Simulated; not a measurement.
**Cs3S: which structure is lowest**

Aim: relax 2 candidate structures of Cs3S by the same steps and rank them by energy.

Method: DFT PBE, scalar-relativistic, plane waves, PAW.

### Step 1. The system as given

The structure is tetragonal, space group I4/mmm (No. 139). The conventional cell has a = 5.211 Å, b = 5.211 Å, c = 11.641 Å, α = 90.00°, β = 90.00°, γ = 90.00°. Cs (site symmetry 4/mmm) is surrounded by 4 S at 3.69 Å and 8 Cs at 3.91 Å. Cs (site symmetry -4m2) has 8 Cs at 3.69 to 3.91 Å and 4 S at 3.91 Å as nearest neighbours. S (site symmetry 4/mmm) has 12 Cs at 3.69 to 3.91 Å as nearest neighbours.

Structure file:

```
Cs S
1.0
    -2.60574    2.60574    5.82061
     2.60574   -2.60574    5.82061
     2.60574    2.60574   -5.82061
Cs S
3 1
Direct
  0.50000 0.50000 0.00000
  0.25000 0.75000 0.50000
  0.75000 0.25000 0.50000
  0.00000 0.00000 0.00000
```

This is candidate A: TiAl3 (D0_22) type (I4/mmm, No. 139).

### Step 2. Quick check of gap, pressure and forces (candidate A)

Input file input.yaml:

```yaml
crystal:
  lattice:
    - [-2.6057377923, 2.6057377923, 5.8206090944]
    - [2.6057377923, -2.6057377923, 5.8206090944]
    - [2.6057377923, 2.6057377923, -5.8206090944]
  atoms:
    - { symbol: Cs, position: [0.5, 0.5, 0.0] }
    - { symbol: Cs, position: [0.25, 0.75, 0.5] }
    - { symbol: Cs, position: [0.75, 0.25, 0.5] }
    - { symbol: S, position: [0.0, 0.0, 0.0] }
basis:
  ecutwfc: 420
kpoints:
  mp_grid: { grid: [6, 6, 6] }
hamiltonian:
  xc: pbe
scf:
  occupations: { method: gaussian, width: 0.1 }
  lower_state_search: "off"
output:
  forces: true
  stress: true
  eigenvalues: true
```

The run is started by

```console
> dft run input.yaml --threads 1 --pin off --max-ram 2560MiB --backend cpu --events-out ev --progress --plain --runs-dir out
```

The program printed (excerpt; [...] marks lines left out):

```text
[...]
SCF converged after 8 iterations
Free energy (F): -17915.807071 eV
[...]
E sigma→0 (E₀):  -17915.799462 eV
Entropy (-TS):   -0.015219 eV (-3.805 meV/atom)
Fermi energy:    8.291719 eV
[...]
--- Forces (eV/Å), atoms counted from 1 ---
  atom   1  Cs     0.00000000     0.00000000     0.00000000
  atom   2  Cs    -0.00000000     0.00000000     0.00000000
  atom   3  Cs     0.00000000    -0.00000000     0.00000000
  atom   4  S     -0.00000000     0.00000000    -0.00000000
[...]
--- Stress (GPa, compression-positive) ---
        1.864597       0.000000       0.000000
        0.000000       1.864597       0.000000
       -0.000000       0.000000       0.705478
  P = ⅓ Tr σ = 1.4782 GPa (14.782 kbar)
--- Band table (eV; the first three rows and the last of 30) ---
  k-point 0: bands = ["-16.2108", "-15.7283", "-15.5778", "-3.8120", "-3.6833", "-3.5754", "-3.5754", "-2.5411", "-2.5271", "-2.5271", "-2.0099", "-1.9620", "-1.9620", "5.4507", "5.8036", "5.8036", "7.1082", "8.4628", "8.7605", "8.7899", "9.9507"]
[...]
```

Wall time 6.3 s (1 thread of Arm Neoverse V2, shared host); peak memory 0.44 GiB.

Read-out: pressure 1.5 GPa, largest force 0.00 eV/Å, gap on this mesh none (metal). By this gap the next run takes a mesh of 12×12×12.

### Step 3. The relaxation (candidate A)

input.yaml: that of step 2 with these lines changed.

```diff
@@ -13,3 +13,3 @@
 kpoints:
-  mp_grid: { grid: [6, 6, 6] }
+  mp_grid: { grid: [12, 12, 12] }
 hamiltonian:
@@ -18,3 +18,2 @@
   occupations: { method: gaussian, width: 0.1 }
-  lower_state_search: "off"
 output:
@@ -23 +22,6 @@
   eigenvalues: true
+relax:
+  adjacent_minimum: "off"
+  f_tol: 0.01
+  max_steps: 80
+  cell: { stress_tol: 0.05 }
```

The run is started by

```console
> dft run input.yaml --threads 1 --pin off --max-ram 2560MiB --backend cpu --events-out ev --progress --plain --runs-dir out
```

The program printed:

```text
Warning: RAYON_NUM_THREADS=1 ignored (pool sized by the plan → 1); use --threads N
Engine: dft, aarch64-unknown-linux-gnu
Pseudopotentials: kind: paw
Pseudopotential: Cs, paw, valence charge 9, recommended cutoff 420 eV (normal), Cs.paw
Pseudopotential: S, paw, valence charge 6, recommended cutoff 420 eV (normal), S.paw
Functional definition: PBE
  parameter kappa = 0.804
  parameter beta = 0.06672455060314922
  exchange = pbe_x(kappa = kappa, mu = beta*pi^2/3)
  correlation = pbe_c(beta = beta)
Crystal: 4 atoms, lattice volume = 158.085 Å³
Basis set: ecut = 420 eV, 3131 PW (Γ), exchange–correlation on 96×96×96 points (8 copies of the dense FFT grid, shifted against one another)
Bands: 21, of which v1, the nominal top of the filled ones, is band 17 counted from 1 (16 counted from 0)
Symmetry: 16 space group operations
Space group: I4/mmm (ITA 139), of the structure as read, at distance tolerance 5.4e-5 Å
k-points: 163 of 1728
Non-local potential: Cs, projectors of the file, l = 0: 3, l = 1: 2, l = 2: 2, l = 3: 2
Non-local potential: S, projectors of the file, l = 0: 2, l = 1: 2, l = 2: 2
PAW form: soft (Blöchl's): semilocal exchange-correlation on the pseudo side does not see the compensation charge
PAW one-centre angular grid: Cs, 194 points (default); XC on 64 Gauss nodes
PAW one-centre angular grid: S, 110 points (default); XC on 64 Gauss nodes
Initial density: superposition of atomic densities (neutral atoms: chi_scale 0, normalization atom), corrected by the library's trained network
Initial wavefunctions: pseudopotential atomic-orbital guess
Functional: x = pbe(κ = 0.804, μ = 0.2195149727645171), c = pbe(β = 0.06672455060314922)
SCF iter   1: F=—  HF=-17915.817255 eV  |F-HF|=—  |Δ(HF+E_count)|=         —  Δρ=2.14e-3  dr2=1.39e-2  ethr=1.77e-3  ⟨swp⟩=9.3  Hψ=19712  notcnv=0
preconditioner: auto → Kerker (q_TF=auto, 2.101 Å⁻¹)  [metal: Δε(μ)=0.003 eV  Ē_g=10.046 eV  σ=0.100 eV  W_gap=0.02  n_scr=30 (ndim 8)  ℏωp=15.3 eV  f_vac=0.000  D(μ)=1.92/eV (n_scr^D=10)]
SCF iter   2: F=—  HF=-17915.816624 eV  |F-HF|=—  |Δ(HF+E_count)|=   6.31e-4  Δρ=1.23e-3  dr2=4.38e-3  ethr=4.21e-5  ⟨swp⟩=2.1  Hψ=6320  notcnv=0
SCF iter   3: F=—  HF=-17915.817327 eV  |F-HF|=—  |Δ(HF+E_count)|=   7.03e-4  Δρ=4.71e-4  dr2=8.80e-4  ethr=1.33e-5  ⟨swp⟩=2.4  Hψ=5536  notcnv=0
SCF iter   4: F=—  HF=-17915.817401 eV  |F-HF|=—  |Δ(HF+E_count)|=   7.34e-5  Δρ=1.10e-4  dr2=4.96e-5  ethr=2.67e-6  ⟨swp⟩=2.5  Hψ=5595  notcnv=0
SCF iter   5: F=—  HF=-17915.817371 eV  |F-HF|=—  |Δ(HF+E_count)|=   2.98e-5  Δρ=3.33e-5  dr2=5.79e-6  ethr=1.50e-7  ⟨swp⟩=2.7  Hψ=6204  notcnv=0
SCF iter   6: F=—  HF=-17915.817371 eV  |F-HF|=—  |Δ(HF+E_count)|=   2.05e-7  Δρ=1.25e-5  dr2=1.15e-6  ethr=1.75e-8  ⟨swp⟩=2.8  Hψ=5727  notcnv=0
SCF iter   7: F=—  HF=-17915.817370 eV  |F-HF|=—  |Δ(HF+E_count)|=   2.29e-7  Δρ=4.68e-6  dr2=1.21e-7  ethr=3.49e-9  ⟨swp⟩=3.0  Hψ=6024  notcnv=0
SCF iter   8: F=-17915.817370 eV  HF=-17915.817370 eV  |F-HF|=6.08e-9  |Δ(HF+E_count)|=   1.71e-8  Δρ=1.65e-6  dr2=1.01e-8  ethr=3.03e-10  ⟨swp⟩=6.0  Hψ=16041  notcnv=0
SCF 1 converged in 8 iterations: F = -17915.817370 eV  dr2 = 1.01e-8
relax step   1: F+E_penalty+E_count = -17915.81737037 eV  Δ(F+E_penalty+E_count) = +0.000e0 eV  max|allowed force component| = 5.638e-18 eV/Å  Δτ_max = 0.0000 Å  P = +1.470 GPa  Ω = 158.085 Å³  (8 SCF iters, dr2 threshold 1.00e-7 eV, accepted)
Crystal: 4 atoms, lattice volume = 165.092 Å³
Basis set: ecut = 420 eV, 3219 PW (Γ), exchange–correlation on 96×96×96 points (8 copies of the dense FFT grid, shifted against one another)
Initial density: handed on by an earlier stage of this run
Initial wavefunctions: those handed on with the density
iter 1 solved again at ethr=1.00e-5 eV; its pass at ethr=3.10e-3 eV (dr2=3.31e-3 eV) is discarded
SCF iter   1: F=—  HF=-17915.880201 eV  |F-HF|=—  |Δ(HF+E_count)|=         —  Δρ=9.64e-4  dr2=3.46e-3  ethr=1.00e-5  ⟨swp⟩=3.0  Hψ=25102  notcnv=0
preconditioner: auto → Kerker (q_TF=auto, 2.086 Å⁻¹)  [metal: Δε(μ)=0.013 eV  Ē_g=10.015 eV  σ=0.100 eV  W_gap=0.07  n_scr=30 (ndim 8)  ℏωp=15.0 eV  f_vac=0.000  D(μ)=1.98/eV (n_scr^D=10)]
SCF iter   2: F=—  HF=-17915.879681 eV  |F-HF|=—  |Δ(HF+E_count)|=   5.20e-4  Δρ=5.42e-4  dr2=1.23e-3  ethr=1.00e-5  ⟨swp⟩=2.0  Hψ=3788  notcnv=0
SCF iter   3: F=—  HF=-17915.879423 eV  |F-HF|=—  |Δ(HF+E_count)|=   2.58e-4  Δρ=1.69e-4  dr2=1.90e-4  ethr=3.73e-6  ⟨swp⟩=2.9  Hψ=6218  notcnv=0
SCF iter   4: F=—  HF=-17915.879361 eV  |F-HF|=—  |Δ(HF+E_count)|=   6.21e-5  Δρ=7.03e-5  dr2=3.41e-5  ethr=5.75e-7  ⟨swp⟩=2.4  Hψ=4730  notcnv=0
SCF iter   5: F=—  HF=-17915.879353 eV  |F-HF|=—  |Δ(HF+E_count)|=   7.55e-6  Δρ=2.49e-5  dr2=3.79e-6  ethr=1.03e-7  ⟨swp⟩=3.0  Hψ=6008  notcnv=0
SCF iter   6: F=-17915.879353 eV  HF=-17915.879353 eV  |F-HF|=1.99e-8  |Δ(HF+E_count)|=   1.36e-7  Δρ=8.76e-6  dr2=3.47e-7  ethr=1.21e-9  ⟨swp⟩=4.6  Hψ=18353  notcnv=0
SCF 2 converged in 6 iterations: F = -17915.879353 eV  dr2 = 3.47e-7
relax step   2: F+E_penalty+E_count = -17915.87935294 eV  Δ(F+E_penalty+E_count) = -6.198e-2 eV  max|allowed force component| = 1.735e-18 eV/Å  Δτ_max = 0.0000 Å  P = +0.881 GPa  Ω = 165.092 Å³  energy of the carried Pulay correction = -3.311e-5 eV  (6 SCF iters, dr2 threshold 4.00e-7 eV, accepted)
Crystal: 4 atoms, lattice volume = 176.268 Å³
Basis set: ecut = 420 eV, 3491 PW (Γ), exchange–correlation on 96×96×96 points (8 copies of the dense FFT grid, shifted against one another)
iter 1 solved again at ethr=3.02e-5 eV; its pass at ethr=3.10e-3 eV (dr2=9.95e-3 eV) is discarded
SCF iter   1: F=—  HF=-17915.922422 eV  |F-HF|=—  |Δ(HF+E_count)|=         —  Δρ=1.49e-3  dr2=1.03e-2  ethr=3.02e-5  ⟨swp⟩=2.3  Hψ=23783  notcnv=0
preconditioner: auto → Kerker (q_TF=auto, 2.064 Å⁻¹)  [metal: Δε(μ)=0.005 eV  Ē_g=9.956 eV  σ=0.100 eV  W_gap=0.03  n_scr=30 (ndim 8)  ℏωp=14.5 eV  f_vac=0.000  D(μ)=2.07/eV (n_scr^D=10)]
SCF iter   2: F=—  HF=-17915.920769 eV  |F-HF|=—  |Δ(HF+E_count)|=   1.65e-3  Δρ=7.67e-4  dr2=3.19e-3  ethr=3.02e-5  ⟨swp⟩=2.0  Hψ=3907  notcnv=0
SCF iter   3: F=—  HF=-17915.920109 eV  |F-HF|=—  |Δ(HF+E_count)|=   6.60e-4  Δρ=2.84e-4  dr2=6.64e-4  ethr=9.66e-6  ⟨swp⟩=2.8  Hψ=5929  notcnv=0
SCF iter   4: F=—  HF=-17915.919961 eV  |F-HF|=—  |Δ(HF+E_count)|=   1.48e-4  Δρ=1.15e-4  dr2=1.02e-4  ethr=2.01e-6  ⟨swp⟩=2.3  Hψ=4570  notcnv=0
SCF iter   5: F=—  HF=-17915.919914 eV  |F-HF|=—  |Δ(HF+E_count)|=   4.71e-5  Δρ=4.04e-5  dr2=1.02e-5  ethr=3.09e-7  ⟨swp⟩=3.0  Hψ=6058  notcnv=0
SCF iter   6: F=—  HF=-17915.919915 eV  |F-HF|=—  |Δ(HF+E_count)|=   5.40e-7  Δρ=1.50e-5  dr2=1.11e-6  ethr=3.08e-8  ⟨swp⟩=2.2  Hψ=5416  notcnv=0
SCF iter   7: F=-17915.919915 eV  HF=-17915.919915 eV  |F-HF|=3.47e-8  |Δ(HF+E_count)|=   3.29e-7  Δρ=3.71e-6  dr2=3.85e-8  ethr=1.21e-9  ⟨swp⟩=7.2  Hψ=17169  notcnv=0
SCF 3 converged in 7 iterations: F = -17915.919915 eV  dr2 = 3.85e-8
relax step   3: F+E_penalty+E_count = -17915.91991525 eV  Δ(F+E_penalty+E_count) = -4.056e-2 eV  max|allowed force component| = 7.373e-18 eV/Å  Δτ_max = 0.0000 Å  P = +0.212 GPa  Ω = 176.268 Å³  energy of the carried Pulay correction = -8.328e-5 eV  (7 SCF iters, dr2 threshold 4.00e-7 eV, accepted)
Crystal: 4 atoms, lattice volume = 179.977 Å³
iter 1 solved again at ethr=3.88e-6 eV; its pass at ethr=3.10e-3 eV (dr2=1.28e-3 eV) is discarded
SCF iter   1: F=—  HF=-17915.923129 eV  |F-HF|=—  |Δ(HF+E_count)|=         —  Δρ=4.93e-4  dr2=1.26e-3  ethr=3.88e-6  ⟨swp⟩=2.3  Hψ=23081  notcnv=0
preconditioner: auto → Kerker (q_TF=auto, 2.056 Å⁻¹)  [metal: Δε(μ)=0.028 eV  Ē_g=9.914 eV  σ=0.100 eV  W_gap=0.16  n_scr=30 (ndim 8)  ℏωp=14.4 eV  f_vac=0.000  D(μ)=2.12/eV (n_scr^D=10)]
SCF iter   2: F=—  HF=-17915.922931 eV  |F-HF|=—  |Δ(HF+E_count)|=   1.98e-4  Δρ=2.38e-4  dr2=3.62e-4  ethr=3.82e-6  ⟨swp⟩=2.0  Hψ=3912  notcnv=0
SCF iter   3: F=—  HF=-17915.922860 eV  |F-HF|=—  |Δ(HF+E_count)|=   7.18e-5  Δρ=1.01e-4  dr2=9.45e-5  ethr=1.10e-6  ⟨swp⟩=2.1  Hψ=4076  notcnv=0
SCF iter   4: F=—  HF=-17915.922810 eV  |F-HF|=—  |Δ(HF+E_count)|=   4.95e-5  Δρ=4.30e-5  dr2=1.15e-5  ethr=2.86e-7  ⟨swp⟩=3.0  Hψ=6192  notcnv=0
SCF iter   5: F=—  HF=-17915.922809 eV  |F-HF|=—  |Δ(HF+E_count)|=   1.62e-6  Δρ=1.26e-5  dr2=8.94e-7  ethr=3.48e-8  ⟨swp⟩=2.8  Hψ=5972  notcnv=0
SCF iter   6: F=-17915.922809 eV  HF=-17915.922809 eV  |F-HF|=2.84e-10  |Δ(HF+E_count)|=   1.17e-7  Δρ=4.55e-6  dr2=1.15e-7  ethr=3.84e-10  ⟨swp⟩=4.0  Hψ=17008  notcnv=0
SCF 4 converged in 6 iterations: F = -17915.922809 eV  dr2 = 1.15e-7
relax step   4: F+E_penalty+E_count = -17915.92280867 eV  Δ(F+E_penalty+E_count) = -2.893e-3 eV  max|allowed force component| = 2.602e-18 eV/Å  Δτ_max = 0.0000 Å  P = +0.041 GPa  Ω = 179.977 Å³  energy of the carried Pulay correction = -9.929e-5 eV  (6 SCF iters, dr2 threshold 1.27e-7 eV, accepted)
Crystal: 4 atoms, lattice volume = 180.835 Å³
Basis set: ecut = 420 eV, 3523 PW (Γ), exchange–correlation on 96×96×96 points (8 copies of the dense FFT grid, shifted against one another)
iter 1 solved again at ethr=2.66e-7 eV; its pass at ethr=3.10e-3 eV (dr2=8.78e-5 eV) is discarded
SCF iter   1: F=—  HF=-17915.922974 eV  |F-HF|=—  |Δ(HF+E_count)|=         —  Δρ=1.21e-4  dr2=8.11e-5  ethr=2.66e-7  ⟨swp⟩=2.8  Hψ=20507  notcnv=0
preconditioner: auto → Kerker (q_TF=auto, 2.055 Å⁻¹)  [metal: Δε(μ)=0.026 eV  Ē_g=9.899 eV  σ=0.100 eV  W_gap=0.15  n_scr=30 (ndim 8)  ℏωp=14.3 eV  f_vac=0.000  D(μ)=2.13/eV (n_scr^D=10)]
SCF iter   2: F=—  HF=-17915.922952 eV  |F-HF|=—  |Δ(HF+E_count)|=   2.22e-5  Δρ=5.61e-5  dr2=2.36e-5  ethr=2.46e-7  ⟨swp⟩=2.0  Hψ=3912  notcnv=0
SCF iter   3: F=—  HF=-17915.922948 eV  |F-HF|=—  |Δ(HF+E_count)|=   4.30e-6  Δρ=2.69e-5  dr2=7.60e-6  ethr=7.15e-8  ⟨swp⟩=1.9  Hψ=3650  notcnv=0
SCF iter   4: F=—  HF=-17915.922946 eV  |F-HF|=—  |Δ(HF+E_count)|=   2.43e-6  Δρ=1.11e-5  dr2=7.44e-7  ethr=2.30e-8  ⟨swp⟩=3.0  Hψ=5836  notcnv=0
SCF iter   5: F=—  HF=-17915.922928 eV  |F-HF|=—  |Δ(HF+E_count)|=   1.75e-5  Δρ=2.80e-6  dr2=3.39e-8  ethr=2.26e-9  ⟨swp⟩=2.0  Hψ=5588  notcnv=0
SCF iter   6: F=-17915.922928 eV  HF=-17915.922928 eV  |F-HF|=1.19e-9  |Δ(HF+E_count)|=   1.18e-8  Δρ=9.29e-7  dr2=4.20e-9  ethr=1.96e-11  ⟨swp⟩=5.2  Hψ=13369  notcnv=0
SCF 5 converged in 6 iterations: F = -17915.922928 eV  dr2 = 4.20e-9
relax step   5: F+E_penalty+E_count = -17915.92292803 eV  Δ(F+E_penalty+E_count) = -1.194e-4 eV  max|allowed force component| = 1.735e-18 eV/Å  Δτ_max = 0.0000 Å  P = +0.004 GPa  Ω = 180.835 Å³  energy of the carried Pulay correction = -1.030e-4 eV  (6 SCF iters, dr2 threshold 6.46e-9 eV, accepted)
Initial wavefunctions: pseudopotential atomic-orbital guess (no wavefunctions were taken with the density)
iter 1 solved again at ethr=1.46e-6 eV; its pass at ethr=3.10e-3 eV (dr2=4.82e-4 eV) is discarded
SCF iter   1: F=—  HF=-17915.923238 eV  |F-HF|=—  |Δ(HF+E_count)|=         —  Δρ=2.47e-5  dr2=1.04e-7  ethr=1.46e-6  ⟨swp⟩=3.7  Hψ=28797  notcnv=0
eigensolver tolerance schedule: the retry pair's looser diagonalisation over-reported the residual by 4607.80 of it (diagonalisation noise at an unbounded share of the residual, at the tolerance the schedule requests for it); recorded, not acted on — ethr = c·dr2/N_el stays at c = 1.0e-1
preconditioner: auto → Kerker (q_TF=auto, 2.055 Å⁻¹)  [metal: Δε(μ)=0.027 eV  Ē_g=9.897 eV  σ=0.100 eV  W_gap=0.15  n_scr=30 (ndim 8)  ℏωp=14.3 eV  f_vac=0.000  D(μ)=2.13/eV (n_scr^D=10)]
SCF iter   2: F=—  HF=-17915.923221 eV  |F-HF|=—  |Δ(HF+E_count)|=   1.67e-5  Δρ=1.31e-5  dr2=3.24e-8  ethr=3.17e-10  ⟨swp⟩=2.7  Hψ=7072  notcnv=0
SCF iter   3: F=—  HF=-17915.923222 eV  |F-HF|=—  |Δ(HF+E_count)|=   8.21e-7  Δρ=5.00e-7  dr2=6.56e-10  ethr=9.81e-11  ⟨swp⟩=2.0  Hψ=5823  notcnv=0
SCF iter   4: F=—  HF=-17915.923222 eV  |F-HF|=—  |Δ(HF+E_count)|=  3.31e-10  Δρ=2.40e-7  dr2=2.61e-10  ethr=1.99e-12  ⟨swp⟩=2.0  Hψ=4081  notcnv=0
SCF iter   5: F=—  HF=-17915.923222 eV  |F-HF|=—  |Δ(HF+E_count)|=  1.09e-10  Δρ=1.00e-7  dr2=4.52e-11  ethr=1.00e-12  ⟨swp⟩=2.0  Hψ=4014  notcnv=0
SCF iter   6: F=-17915.923222 eV  HF=-17915.923222 eV  |F-HF|=7.28e-12  |Δ(HF+E_count)|=  1.09e-11  Δρ=3.43e-8  dr2=5.21e-12  ethr=1.00e-12  ⟨swp⟩=4.7  Hψ=12320  notcnv=0
SCF 6 converged in 6 iterations: F = -17915.923222 eV  dr2 = 5.21e-12
relax step   6: F+E_penalty+E_count = -17915.92322217 eV  Δ(F+E_penalty+E_count) = -2.941e-4 eV  max|allowed force component| = 3.036e-18 eV/Å  Δτ_max = 0.0000 Å  P = +0.008 GPa  Ω = 180.835 Å³  stress off target by 9.55e-3 GPa  SCF on the basis re-selected at this cell (its energy is not comparable with the rows above)  (6 SCF iters)
basis re-selected at this cell: Δ(F+E_penalty+E_count) = -2.941e-4 eV, ΔP = +0.005 GPa vs the last step (what re-selecting the basis moved, of the pressure what is left beyond the Pulay correction that the steps carried, after the strain that the cell walked since its last selection, with what the two solves' SCF thresholds leave and, on support functions, any second-order correction that the steps lacked; it is no measure of the basis error at this ecutwfc). This SCF's stress stands 9.55e-3 GPa from its target on what of the cell is left free (relax.cell.stress_tol is 5.00e-2 GPa) and its largest allowed force component is 3.04e-18 eV/Å (relax.f_tol is 1.00e-2 eV/Å): within both
SCF converged after 6 iterations
Free energy (F): -17915.923222 eV
Harris-Foulkes:  -17915.923222 eV  (|F-HF|=7.28e-12)
Internal energy: -17915.912574 eV  (E = F + TS)
E sigma→0 (E₀):  -17915.917898 eV
Entropy (-TS):   -0.010648 eV (-2.662 meV/atom)
Fermi energy:    7.009162 eV
--- Per-component energies (eV) ---
  E_band       = -150.375997
  E_kinetic    = 533.010318
  E_local      = -809.225775  (includes V_loc(G=0)·N_el)
  E_nonlocal   = 119.057910
  E_hartree    = 270.588037
  E_xc         = -620.276882
  E_vxc        = -467.258612  (∫ρ·V_xc dr)
  E_paw        = -15800.425771  (= ΣΔE_a)
  E_vpaw       = -67.135920  (= ΣTr[D̂ρ^β])
  E_aug_tail   = -0.000002  (compensation charges beyond the density's cutoff)
  E_ewald      = -1608.640410
  E_smearing   = -0.010648  (= −TS)
  E_closure    = 0.000000  (closes the sum)
  Σ components = -17915.923222   (vs F -17915.923222, Δ=0.00e0)
--- Forces (eV/Å), atoms counted from 1 ---
  atom   1  Cs     0.00000000     0.00000000     0.00000000
  atom   2  Cs     0.00000000    -0.00000000     0.00000000
  atom   3  Cs     0.00000000     0.00000000     0.00000000
  atom   4  S     -0.00000000     0.00000000     0.00000000
  max |Σ_I F_I| component: 1.73e-18 eV/Å
--- Stress (GPa, compression-positive) ---
        0.009545       0.000000       0.000000
        0.000000       0.009545      -0.000000
        0.000000      -0.000000       0.005353
  P = ⅓ Tr σ = 0.0081 GPa (0.081 kbar)
--- Band table (eV; the first three rows and the last of 163) ---
  k-point 0: bands = ["-17.3336", "-17.0470", "-16.9906", "-4.7813", "-4.6924", "-4.5475", "-4.5475", "-3.9138", "-3.9138", "-3.8400", "-3.4700", "-3.4381", "-3.4381", "4.5067", "4.7292", "4.7292", "5.7021", "7.3707", "7.4420", "7.6664", "8.7435"]
  k-point 1: bands = ["-17.3241", "-17.0551", "-16.9921", "-4.7991", "-4.7184", "-4.5202", "-4.4800", "-4.0096", "-3.9214", "-3.7571", "-3.5022", "-3.4753", "-3.4275", "4.5237", "4.5894", "4.7326", "5.8804", "7.5014", "7.5338", "7.8274", "8.7879"]
  k-point 2: bands = ["-17.2975", "-17.0770", "-16.9968", "-4.8369", "-4.7815", "-4.4471", "-4.2897", "-4.1369", "-4.0077", "-3.6613", "-3.6157", "-3.4960", "-3.4019", "4.3599", "4.5600", "4.7408", "6.2944", "7.6992", "7.8492", "8.2961", "8.9324"]
  k-point 162: bands = ["-17.2877", "-17.0477", "-17.0408", "-4.9722", "-4.6645", "-4.6645", "-4.0821", "-3.9228", "-3.8075", "-3.6778", "-3.6778", "-3.5290", "-3.5290", "4.2853", "4.8472", "4.8472", "6.1215", "7.1850", "7.5211", "7.6216", "7.6216"]
--- Relaxed structure (5 steps of the walk, 5 accepted, 1 SCFs on fresh bases) ---
  F+E_penalty+E_count = -17915.92322217 eV   max|allowed force component| = 3.036e-18 eV/Å   (the final SCF, on the basis selected at the relaxed cell)
  cell:  # Å, volume = 180.8351 Å³
    - [-2.765791881259133, 2.765791881259133, 5.909950098261741]
    - [2.765791881259133, -2.765791881259133, 5.909950098261741]
    - [2.765791881259133, 2.765791881259133, -5.909950098261741]
  atoms:
    - { symbol: Cs, position: [0.5, 0.5, -2.225564782682207e-35] }
    - { symbol: Cs, position: [0.24999999999999994, 0.7500000000000001, 0.5000000000000001] }
    - { symbol: Cs, position: [0.7500000000000001, 0.24999999999999994, 0.5000000000000001] }
    - { symbol: S, position: [1.4737909233985316e-36, -2.3644440714180413e-35, -2.1653647963430124e-35] }
```

Run time: 3.3 min. Hardware: 1 thread of Arm Neoverse V2, shared host; peak memory 0.78 GiB.

Relaxation path:

| step | E - E(step 1) (eV/cell) | largest force component (eV/Å) | pressure (GPa) | volume (Å³) |
| --- | --- | --- | --- | --- |
| 1 | 0.0000 | 0.0000 | 1.47 | 158.08 |
| 2 | -0.0620 | 0.0000 | 0.88 | 165.09 |
| 3 | -0.1025 | 0.0000 | 0.21 | 176.27 |
| 4 | -0.1054 | 0.0000 | 0.04 | 179.98 |
| 5 | -0.1056 | 0.0000 | 0.00 | 180.84 |
| 6 | -0.1059 | 0.0000 | 0.01 | 180.84 |

Step 1 is the start. Step 6 repeats the geometry before it on a plane-wave basis chosen anew for that cell, so its energy need not be comparable with the rows above.

Lengths and angles in the start's conventional setting:

|  | before | after | change |
| --- | --- | --- | --- |
| a (Å) | 5.211 | 5.532 | +6.1 % |
| b (Å) | 5.211 | 5.532 | +6.1 % |
| c (Å) | 11.641 | 11.820 | +1.5 % |
| volume (Å³/atom) | 39.52 | 45.21 | +14.4 % |
| shortest distance (Å) | 3.685 | 3.911 | +6.1 % |
| space group (0.01 Å) | I4/mmm | I4/mmm | same |

Forces and stress were held to the start's 16 operations: a distortion of lower symmetry was not tested.

(Continued in part 2 of 3.)
